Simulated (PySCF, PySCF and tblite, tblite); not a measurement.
# C4H13FOSi2: conformers and averaged spectra, part 3 of 4

PySCF and tblite. Atoms count from 0. Earlier steps stand in the parts before.

## 10. Averages: properties at WP04/pcSseg-1 in benzene

The job: settings as JSON, then the geometry in Å.

```
{"job": {"study": "conf", "smiles": "CO[Si@H](C)[Si](C)(C)F", "search": {"seed": 5241, "n_embed": 90, "ff_keep": 18, "window": 1.5, "nmax": 9, "temps": [200, 220, 298.15, 600, 800], "t_ref": 298.15, "order": 0.001, "w0": 50.0}, "level": {"nmr": {"xc": "WP04", "basis": "pcSseg-1", "solvent": "benzene"}, "sp": {"xc": "PBE0", "basis": "def2-SVP", "solvent": "benzene"}}, "kind": "conf"}, "charge": 0, "multiplicity": 1}
C     -2.200113    -2.004773     0.340183
O     -2.025884    -0.813991    -0.366623
Si    -1.183873     0.510086     0.069524
C     -1.328274     1.591235    -1.478037
Si     1.007725    -0.034035     0.582423
C      2.045245     1.378441     1.321210
C      2.003796    -0.894748    -0.798469
F      0.967875    -1.163241     1.774970
H     -1.249078    -2.376671     0.727400
H     -2.881324    -1.854010     1.180661
H     -2.627990    -2.742927    -0.339310
H     -1.873858     1.174702     1.197451
H     -0.853238     1.133726    -2.340141
H     -2.365431     1.775312    -1.736284
H     -0.854745     2.552508    -1.309795
H      1.561864     1.807530     2.193863
H      2.196857     2.178891     0.604243
H      3.023964     1.023769     1.631650
H      2.194176    -0.221972    -1.629142
H      1.468310    -1.754647    -1.192262
H      2.965076    -1.248243    -0.433987
```

The log of the run:

```text
conformer  sym    E(xTB)   E(DFT)   G(298.15 K)  weight  dipole/D
    1     C1      0.000    0.921    0.608   0.2583    2.559
    2     C1      0.362    0.000    0.000   0.7213    1.394
    3     C1      1.382    2.329    2.113   0.0204    2.911

mean shielding (ppm) by class
class atoms           200 K      220 K   298.15 K      600 K      800 K
  0 C  0            119.188      119.2    119.245    119.365    119.412
  1 O  1            325.456    325.417    325.262    324.759    324.542
  2 Si 2             352.97    352.934    352.805    352.454    352.315
  3 C  3             176.67    176.677    176.692    176.684    176.668
  4 Si 4             298.23    298.365    298.797    299.631    299.875
  5 C  5            173.308    173.297    173.246    173.039     172.94
  6 C  6            172.931    172.923    172.889    172.771    172.719
  7 F  7            386.425    386.503    386.777    387.487    387.757
  8 H  8,9,10        28.297     28.303     28.322     28.366     28.382
  9 H  11            27.481     27.481     27.482     27.493     27.499
 10 H  12,13,14      31.832     31.826     31.807     31.768     31.756
 11 H  15,16,17      31.723      31.72     31.708     31.681     31.672
 12 H  18,19,20      31.572     31.573     31.575     31.576     31.575
```

Run time: 3.5 min. Hardware: 1 thread of Arm Neoverse V1, shared host. This counts the runs that the step sums up.

The search (ETKDG and KDG, MMFF94s, GFN2-xTB) embedded 90 structures, kept 8 distinct ones after the force field and 6 after xTB; 3 were carried on (window 1.5 kcal/mol at the search's own energies). Energies: PBE0/def2-SVP in benzene with D3(BJ).

The conformers at 298 K:

```
no.  group  mirror pair  ΔE xTB  ΔE DFT    ΔG  weight (%)  μ (D)  C0–O1–Si2–Si4 (°)  O1–Si2–Si4–F7 (°)     A, B, C (GHz)
  1     C1           no    0.00    0.92  0.61        25.8   2.56               -177               -176  1.87, 0.86, 0.75
  2     C1           no    0.36    0.00  0.00        72.1   1.39                 55                -57  1.65, 0.98, 0.80
  3     C1           no    1.38    2.33  2.11         2.0   2.91                -58               -158  1.70, 0.94, 0.81
```

Energies in kcal/mol. ΔG holds xTB vibrations and rotation, symmetry numbers and mirror pairs.

Weights (%) by temperature:

```
no.  200 K  220 K  298 K  600 K  800 K
  2   82.6   80.2   72.1   55.3   49.8
  1   17.0   19.2   25.8   35.0   36.4
  3    0.4    0.6    2.0    9.8   13.8
```

How the weights hang on the way they are made:

```
                                  scheme    2    1   3  mean μ (D)
                         DFT free energy   72   26   2        1.73
            DFT energy, symmetry counted   81   17   2        1.62
                        DFT energy alone   81   17   2        1.62
            xTB energy, symmetry counted   33   61   6        2.19
                         xTB free energy   23   71   6        2.31
                   lowest conformer only  100    0   0        1.39
                           equal weights   33   33  33        2.29
conformers found from three starts alone    0  100   0        2.56
```

Shifts against references run at the same level (29Si TMS 334.3, 1H TMS 31.99, 13C TMS 175.5 ppm of shielding), by class of atoms, at 298 K:

```
        atoms                               environment      no. 2      no. 1      no. 3    average
           C0                 methyl carbon bonded to O       56.4       55.9       55.3       56.2
           C6                methyl carbon bonded to Si        2.5        2.7        3.7        2.6
           C5                methyl carbon bonded to Si        2.1        2.4        4.5        2.2
           C3                methyl carbon bonded to Si       -1.2       -1.5       -0.6       -1.2
          H11  hydrogen on a silicon bonded to C, O, Si       4.50       4.52       4.34       4.51
  H8, H9, H10   hydrogen on a methyl carbon bonded to O       3.73       3.51       3.42       3.67
H18, H19, H20  hydrogen on a methyl carbon bonded to Si       0.42       0.39       0.45       0.41
H15, H16, H17  hydrogen on a methyl carbon bonded to Si       0.24       0.38       0.42       0.28
H12, H13, H14  hydrogen on a methyl carbon bonded to Si       0.11       0.35       0.34       0.18
           O1                    oxygen bonded to C, Si  325.7 (σ)  324.4 (σ)  320.7 (σ)  325.3 (σ)
          Si4              silicon bonded to 2 C, F, Si       37.0       31.3       32.9       35.5
          Si2             silicon bonded to C, O, Si, H      -18.9      -17.6      -16.0      -18.5
           F7                     fluorine bonded to Si  385.9 (σ)  388.8 (σ)  391.6 (σ)  386.8 (σ)
```

Effective distances for nuclear Overhauser effects, ⟨r⁻⁶⟩^(−1/6) over all pairs of two classes (Å): H11···H12 3.15; H8···H11 3.50; H15···H18 3.69; H8···H12 4.27; H12···H15 4.44.

## 11. Shieldings, conformer 1: KT2/cc-pVDZ

The job: settings as JSON, then the geometry in Å.

```
{"job": {"xc": "KT2", "basis": "cc-pVDZ", "grid": 3, "kind": "nmr", "pop": false}, "charge": 0, "multiplicity": 1}
C     -2.703654    -1.148821    -0.612605
O     -1.361341    -0.819073    -0.427344
Si    -0.653839    -0.203443     0.909683
C     -1.506160     1.412915     1.470825
Si     1.489966     0.076259     0.137296
C      1.771036     1.456724    -1.148716
C      2.411699    -1.498491    -0.408505
F      2.320043     0.588261     1.454412
H     -3.343059    -0.275979    -0.463484
H     -2.827998    -1.515080    -1.632261
H     -3.009964    -1.928085     0.088713
H     -0.843747    -1.143704     2.037927
H     -1.600433     2.113254     0.643325
H     -2.506251     1.234917     1.860799
H     -0.938476     1.909020     2.251779
H      1.244608     1.252019    -2.075812
H      2.826043     1.571305    -1.384511
H      1.416510     2.413173    -0.773874
H      3.446561    -1.286425    -0.665160
H      1.941359    -1.954982    -1.273577
H      2.418176    -2.236821     0.388564
```

The log of the run:

```text
coarse grid: 17824 points
cycle   1  E = -924.2515870769  dE =  6.111e-01  |g| = 1.148e+00  |ddm| = 8.501e+00
cycle   2  E = -923.4113505911  dE =  8.402e-01  |g| = 2.332e+00  |ddm| = 5.395e+00
cycle   3  E = -924.5068572216  dE = -1.096e+00  |g| = 3.095e-01  |ddm| = 3.791e+00
cycle   4  E = -924.5290038361  dE = -2.215e-02  |g| = 9.920e-02  |ddm| = 6.642e-01
cycle   5  E = -924.5311877669  dE = -2.184e-03  |g| = 3.122e-02  |ddm| = 2.051e-01
cycle   6  E = -924.5314266094  dE = -2.388e-04  |g| = 1.195e-02  |ddm| = 7.674e-02
cycle   7  E = -924.5314559361  dE = -2.933e-05  |g| = 3.212e-03  |ddm| = 2.005e-02
cycle   8  E = -924.5314583381  dE = -2.402e-06  |g| = 6.440e-04  |ddm| = 6.721e-03
final grid: 250680 points
cycle   9  E = -924.5886589415  dE = -4.485e-05  |g| = 2.199e-02  |ddm| = 8.985e-02
cycle  10  E = -924.5884046736  dE =  2.543e-04  |g| = 4.271e-02  |ddm| = 9.279e-02
cycle  11  E = -924.5887498895  dE = -3.452e-04  |g| = 3.003e-03  |ddm| = 6.159e-02
cycle  12  E = -924.5887522605  dE = -2.371e-06  |g| = 4.540e-04  |ddm| = 5.895e-03
cycle  13  E = -924.5887523028  dE = -4.230e-08  |g| = 1.782e-04  |ddm| = 9.553e-04
cycle  14  E = -924.5887523092  dE = -6.421e-09  |g| = 4.157e-05  |ddm| = 3.120e-04
cycle  15  E = -924.5887523096  dE = -4.472e-10  |g| = 8.651e-06  |ddm| = 8.320e-05
converged SCF energy = -924.5887523096

GIAO shielding tensors (ppm)
atom      isotropic    diamagn.    paramagn.     s11        s22        s33       span
  0 C      145.649     242.474     -96.825    117.058    122.926    196.963     79.905
  1 O      331.239     393.584     -62.345    272.961    343.300    377.454    104.493
  2 Si     423.634     887.660    -464.027    367.800    408.726    494.375    126.574
  3 C      198.998     247.590     -48.592    189.259    201.122    206.612     17.352
  4 Si     382.508     883.678    -501.170    340.630    371.399    435.495     94.865
  5 C      194.248     248.551     -54.303    183.644    195.398    203.702     20.058
  6 C      193.700     247.412     -53.712    183.783    193.315    204.001     20.218
  7 F      381.001     466.082     -85.081    336.551    384.619    421.835     85.284
  8 H       28.017      30.229      -2.212     23.285     26.360     34.407     11.123
  9 H       27.884      29.665      -1.782     23.635     25.600     34.415     10.780
 10 H       28.188      28.919      -0.731     24.428     25.379     34.758     10.330
 11 H       26.031      32.625      -6.594     23.402     24.456     30.236      6.834
 12 H       31.471      32.948      -1.477     27.814     29.533     37.066      9.252
 13 H       30.838      29.912       0.927     26.669     28.641     37.204     10.535
 14 H       31.611      31.098       0.512     27.649     29.465     37.718     10.070
 15 H       31.583      32.926      -1.343     28.055     29.341     37.353      9.298
 16 H       31.191      28.950       2.241     27.272     28.837     37.464     10.192
 17 H       31.138      32.109      -0.971     26.775     29.664     36.977     10.202
 18 H       31.211      28.430       2.781     27.289     28.931     37.413     10.124
 19 H       31.536      32.062      -0.526     27.868     29.486     37.254      9.385
 20 H       31.143      30.532       0.611     27.126     28.946     37.357     10.231
```

It took 61 s on 1 thread of Arm Neoverse V1, shared host; peak memory 1 GiB.

This run: HOMO -6.29 eV, LUMO -0.89 eV; dipole 2.12 D.

## 12. Single-point energy, conformer 1: r2SCAN/def2-SVPD

Changed since step 11:

```diff
@@ -1,2 +1,2 @@
-{"job": {"xc": "KT2", "basis": "cc-pVDZ", "grid": 3, "kind": "nmr", "pop": false}, "charge": 0, "multiplicity": 1}
+{"job": {"xc": "r2SCAN", "basis": "def2-SVPD", "kind": "sp"}, "charge": 0, "multiplicity": 1}
 C     -2.703654    -1.148821    -0.612605
```

The log of the run:

```text
coarse grid: 76160 points
cycle   1  E = -913.5676103187  dE =  3.217e-01  |g| = 9.894e-01  |ddm| = 6.550e+00
cycle   2  E = -913.1449264201  dE =  4.227e-01  |g| = 1.753e+00  |ddm| = 3.037e+00
cycle   3  E = -913.7625209970  dE = -6.176e-01  |g| = 2.389e-01  |ddm| = 2.125e+00
cycle   4  E = -913.7747363414  dE = -1.222e-02  |g| = 6.177e-02  |ddm| = 3.292e-01
cycle   5  E = -913.7755569403  dE = -8.206e-04  |g| = 2.263e-02  |ddm| = 1.258e-01
cycle   6  E = -913.7756624339  dE = -1.055e-04  |g| = 7.714e-03  |ddm| = 3.826e-02
cycle   7  E = -913.7756743666  dE = -1.193e-05  |g| = 1.526e-03  |ddm| = 1.107e-02
cycle   8  E = -913.7756749613  dE = -5.947e-07  |g| = 3.364e-04  |ddm| = 3.515e-03
final grid: 161336 points
cycle   9  E = -913.7758552612  dE = -9.350e-07  |g| = 1.992e-03  |ddm| = 2.060e-02
cycle  10  E = -913.7758537146  dE =  1.547e-06  |g| = 3.355e-03  |ddm| = 6.036e-03
cycle  11  E = -913.7758560818  dE = -2.367e-06  |g| = 4.031e-04  |ddm| = 3.900e-03
cycle  12  E = -913.7758561153  dE = -3.357e-08  |g| = 8.580e-05  |ddm| = 5.503e-04
cycle  13  E = -913.7758561171  dE = -1.758e-09  |g| = 1.731e-05  |ddm| = 1.503e-04
cycle  14  E = -913.7758561172  dE = -9.913e-11  |g| = 3.417e-06  |ddm| = 4.125e-05
converged SCF energy = -913.7758561172
```

Wall time 77 s (1 thread of Arm Neoverse V1, shared host); peak memory 0.78 GiB.

This run: HOMO -6.68 eV, LUMO -0.68 eV; dipole 2.30 D.

## 13. Shieldings, conformer 2: KT2/cc-pVDZ

The job: settings as JSON, then the geometry in Å.

```
{"job": {"xc": "KT2", "basis": "cc-pVDZ", "grid": 3, "kind": "nmr", "pop": false}, "charge": 0, "multiplicity": 1}
C     -2.200113    -2.004773     0.340183
O     -2.025884    -0.813991    -0.366623
Si    -1.183873     0.510086     0.069524
C     -1.328274     1.591235    -1.478037
Si     1.007725    -0.034035     0.582423
C      2.045245     1.378441     1.321210
C      2.003796    -0.894748    -0.798469
F      0.967875    -1.163241     1.774970
H     -1.249078    -2.376671     0.727400
H     -2.881324    -1.854010     1.180661
H     -2.627990    -2.742927    -0.339310
H     -1.873858     1.174702     1.197451
H     -0.853238     1.133726    -2.340141
H     -2.365431     1.775312    -1.736284
H     -0.854745     2.552508    -1.309795
H      1.561864     1.807530     2.193863
H      2.196857     2.178891     0.604243
H      3.023964     1.023769     1.631650
H      2.194176    -0.221972    -1.629142
H      1.468310    -1.754647    -1.192262
H      2.965076    -1.248243    -0.433987
```

The log of the run:

```text
coarse grid: 17824 points
cycle   1  E = -924.2472035965  dE =  6.219e-01  |g| = 1.157e+00  |ddm| = 8.501e+00
cycle   2  E = -923.1523351160  dE =  1.095e+00  |g| = 2.559e+00  |ddm| = 5.647e+00
cycle   3  E = -924.4937410515  dE = -1.341e+00  |g| = 3.818e-01  |ddm| = 4.107e+00
cycle   4  E = -924.5292629311  dE = -3.552e-02  |g| = 1.235e-01  |ddm| = 8.486e-01
cycle   5  E = -924.5327260119  dE = -3.463e-03  |g| = 3.219e-02  |ddm| = 2.510e-01
cycle   6  E = -924.5330540544  dE = -3.280e-04  |g| = 8.824e-03  |ddm| = 9.550e-02
cycle   7  E = -924.5330722981  dE = -1.824e-05  |g| = 3.386e-03  |ddm| = 1.833e-02
cycle   8  E = -924.5330745690  dE = -2.271e-06  |g| = 8.497e-04  |ddm| = 5.931e-03
final grid: 250680 points
cycle   9  E = -924.5907691775  dE = -3.852e-05  |g| = 2.233e-02  |ddm| = 8.796e-02
cycle  10  E = -924.5904971825  dE =  2.720e-04  |g| = 4.390e-02  |ddm| = 9.513e-02
cycle  11  E = -924.5908633919  dE = -3.662e-04  |g| = 2.560e-03  |ddm| = 6.334e-02
cycle  12  E = -924.5908650607  dE = -1.669e-06  |g| = 4.022e-04  |ddm| = 5.350e-03
cycle  13  E = -924.5908650985  dE = -3.783e-08  |g| = 1.593e-04  |ddm| = 8.767e-04
cycle  14  E = -924.5908651040  dE = -5.477e-09  |g| = 4.720e-05  |ddm| = 3.017e-04
cycle  15  E = -924.5908651045  dE = -4.798e-10  |g| = 9.949e-06  |ddm| = 8.227e-05
converged SCF energy = -924.5908651045

GIAO shielding tensors (ppm)
atom      isotropic    diamagn.    paramagn.     s11        s22        s33       span
  0 C      144.663     245.067    -100.404    117.774    119.947    196.270     78.496
  1 O      330.864     391.697     -60.833    289.332    347.569    355.691     66.359
  2 Si     427.347     886.575    -459.229    370.380    413.550    498.110    127.730
  3 C      198.360     246.828     -48.468    186.190    202.205    206.685     20.495
  4 Si     377.043     885.015    -507.972    339.068    347.250    444.810    105.742
  5 C      194.421     247.210     -52.789    181.210    198.453    203.599     22.389
  6 C      194.418     248.641     -54.223    181.603    199.045    202.606     21.003
  7 F      373.757     469.869     -96.112    334.156    384.161    402.955     68.799
  8 H       27.570      32.926      -5.356     22.540     27.697     32.474      9.934
  9 H       27.822      29.112      -1.290     24.160     25.022     34.284     10.124
 10 H       27.729      28.898      -1.169     23.746     25.240     34.202     10.456
 11 H       26.050      32.421      -6.371     22.928     24.622     30.601      7.673
 12 H       31.385      32.677      -1.291     27.524     29.958     36.673      9.149
 13 H       31.087      29.040       2.048     27.098     28.170     37.994     10.896
 14 H       32.092      31.347       0.745     27.808     29.880     38.588     10.780
 15 H       31.222      30.758       0.464     27.288     29.073     37.306     10.017
 16 H       32.012      31.469       0.542     28.431     29.652     37.951      9.520
 17 H       31.256      28.863       2.393     27.503     28.846     37.419      9.915
 18 H       31.775      32.438      -0.663     28.228     29.310     37.787      9.559
 19 H       30.896      32.863      -1.968     26.713     29.441     36.533      9.819
 20 H       31.133      29.674       1.459     27.491     28.533     37.374      9.882
```

It took 57 s on 1 thread of Arm Neoverse V1, shared host; peak memory 1 GiB.

This run: HOMO -5.91 eV, LUMO -1.00 eV; dipole 1.33 D.

## 14. Single-point energy, conformer 2: r2SCAN/def2-SVPD

Changed since step 13:

```diff
@@ -1,2 +1,2 @@
-{"job": {"xc": "KT2", "basis": "cc-pVDZ", "grid": 3, "kind": "nmr", "pop": false}, "charge": 0, "multiplicity": 1}
+{"job": {"xc": "r2SCAN", "basis": "def2-SVPD", "kind": "sp"}, "charge": 0, "multiplicity": 1}
 C     -2.200113    -2.004773     0.340183
```

The log of the run:

```text
coarse grid: 76160 points
cycle   1  E = -913.5626017272  dE =  3.339e-01  |g| = 1.000e+00  |ddm| = 6.413e+00
cycle   2  E = -913.0283560720  dE =  5.342e-01  |g| = 1.892e+00  |ddm| = 3.095e+00
cycle   3  E = -913.7573299810  dE = -7.290e-01  |g| = 2.830e-01  |ddm| = 2.303e+00
cycle   4  E = -913.7752646124  dE = -1.793e-02  |g| = 6.956e-02  |ddm| = 4.052e-01
cycle   5  E = -913.7763511521  dE = -1.087e-03  |g| = 2.075e-02  |ddm| = 1.318e-01
cycle   6  E = -913.7764635186  dE = -1.124e-04  |g| = 6.637e-03  |ddm| = 4.263e-02
cycle   7  E = -913.7764719664  dE = -8.448e-06  |g| = 2.194e-03  |ddm| = 9.987e-03
final grid: 161336 points
cycle   8  E = -913.7767457247  dE = -2.769e-09  |g| = 3.769e-03  |ddm| = 2.128e-02
cycle   9  E = -913.7767404938  dE =  5.231e-06  |g| = 6.628e-03  |ddm| = 1.156e-02
cycle  10  E = -913.7767484346  dE = -7.941e-06  |g| = 5.338e-04  |ddm| = 6.701e-03
cycle  11  E = -913.7767485106  dE = -7.607e-08  |g| = 8.611e-05  |ddm| = 1.060e-03
cycle  12  E = -913.7767485118  dE = -1.201e-09  |g| = 4.517e-05  |ddm| = 1.535e-04
cycle  13  E = -913.7767485122  dE = -3.995e-10  |g| = 6.586e-06  |ddm| = 5.740e-05
converged SCF energy = -913.7767485122
```

Run time: 73 s. Hardware: 1 thread of Arm Neoverse V1, shared host; peak memory 0.79 GiB.

Key values: HOMO -6.35 eV, LUMO -0.85 eV; dipole 1.37 D.

## 15. Shieldings, conformer 3: KT2/cc-pVDZ

The job: settings as JSON, then the geometry in Å.

```
{"job": {"xc": "KT2", "basis": "cc-pVDZ", "grid": 3, "kind": "nmr", "pop": false}, "charge": 0, "multiplicity": 1}
C     -2.199313    -1.316304     0.155220
O     -1.992541    -0.065483     0.731584
Si    -0.919830     1.101071     0.333675
C     -1.274413     1.817200    -1.402846
Si     1.255696     0.310747     0.425231
C      1.918775    -0.535623    -1.154588
C      1.679168    -0.781427     1.929055
F      2.216405     1.622324     0.599806
H     -1.273956    -1.899660     0.136842
H     -2.942464    -1.846909     0.751986
H     -2.571285    -1.216839    -0.867753
H     -1.335564     2.049777     1.367789
H     -2.312567     2.127069    -1.494799
H     -0.655108     2.685333    -1.606279
H     -1.081650     1.091017    -2.190534
H      1.379828    -1.449597    -1.387958
H      2.969881    -0.791884    -1.050422
H      1.831165     0.124304    -2.013457
H      2.734913    -1.039907     1.951266
H      1.112670    -1.708026     1.930971
H      1.451267    -0.260238     2.854742
```

The log of the run:

```text
coarse grid: 17824 points
cycle   1  E = -924.2456257320  dE =  6.118e-01  |g| = 1.155e+00  |ddm| = 8.515e+00
cycle   2  E = -923.2999142923  dE =  9.457e-01  |g| = 2.425e+00  |ddm| = 5.452e+00
cycle   3  E = -924.4995171849  dE = -1.200e+00  |g| = 3.451e-01  |ddm| = 3.870e+00
cycle   4  E = -924.5274205972  dE = -2.790e-02  |g| = 1.123e-01  |ddm| = 7.453e-01
cycle   5  E = -924.5300976803  dE = -2.677e-03  |g| = 3.918e-02  |ddm| = 2.273e-01
cycle   6  E = -924.5304501378  dE = -3.525e-04  |g| = 1.332e-02  |ddm| = 8.873e-02
cycle   7  E = -924.5304867523  dE = -3.661e-05  |g| = 3.628e-03  |ddm| = 2.351e-02
cycle   8  E = -924.5304900452  dE = -3.293e-06  |g| = 7.259e-04  |ddm| = 7.867e-03
final grid: 250680 points
cycle   9  E = -924.5869524197  dE = -4.884e-05  |g| = 2.139e-02  |ddm| = 9.159e-02
cycle  10  E = -924.5867047869  dE =  2.476e-04  |g| = 4.182e-02  |ddm| = 9.205e-02
cycle  11  E = -924.5870401047  dE = -3.353e-04  |g| = 2.905e-03  |ddm| = 6.103e-02
cycle  12  E = -924.5870422702  dE = -2.166e-06  |g| = 4.439e-04  |ddm| = 5.585e-03
cycle  13  E = -924.5870423121  dE = -4.186e-08  |g| = 1.874e-04  |ddm| = 9.603e-04
cycle  14  E = -924.5870423195  dE = -7.404e-09  |g| = 4.616e-05  |ddm| = 3.241e-04
cycle  15  E = -924.5870423200  dE = -5.209e-10  |g| = 9.799e-06  |ddm| = 8.568e-05
converged SCF energy = -924.5870423200

GIAO shielding tensors (ppm)
atom      isotropic    diamagn.    paramagn.     s11        s22        s33       span
  0 C      145.773     247.332    -101.559    118.321    124.202    194.797     76.476
  1 O      323.416     391.524     -68.108    257.650    347.998    364.601    106.951
  2 Si     424.302     885.772    -461.469    372.194    408.313    492.401    120.208
  3 C      198.209     247.175     -48.966    187.689    200.938    205.999     18.311
  4 Si     381.587     884.010    -502.423    344.609    361.427    438.725     94.116
  5 C      191.227     249.060     -57.833    175.977    196.031    201.673     25.696
  6 C      192.637     247.647     -55.010    180.208    194.890    202.815     22.606
  7 F      384.709     465.595     -80.887    340.072    391.921    422.133     82.060
  8 H       28.325      34.950      -6.625     24.028     27.685     33.262      9.234
  9 H       27.800      29.103      -1.303     23.899     25.410     34.091     10.193
 10 H       27.949      31.707      -3.758     23.999     25.954     33.896      9.896
 11 H       26.226      31.565      -5.339     22.894     24.748     31.035      8.141
 12 H       31.223      28.917       2.307     27.284     28.091     38.295     11.011
 13 H       31.669      30.556       1.113     27.460     29.734     37.814     10.355
 14 H       31.118      33.465      -2.347     27.487     30.074     35.792      8.305
 15 H       31.814      33.700      -1.886     28.853     29.385     37.202      8.349
 16 H       31.027      29.632       1.395     27.265     28.599     37.217      9.952
 17 H       31.010      32.321      -1.311     26.825     29.616     36.587      9.762
 18 H       31.103      28.999       2.104     27.303     28.731     37.273      9.969
 19 H       31.624      32.594      -0.970     28.053     29.701     37.117      9.064
 20 H       30.999      30.378       0.621     27.082     28.696     37.219     10.137
```

Run time: 59 s. Hardware: 1 thread of Arm Neoverse V1, shared host; peak memory 1 GiB.

In short: HOMO -5.93 eV, LUMO -1.19 eV; dipole 2.43 D.

(Continued in part 4 of 4.)
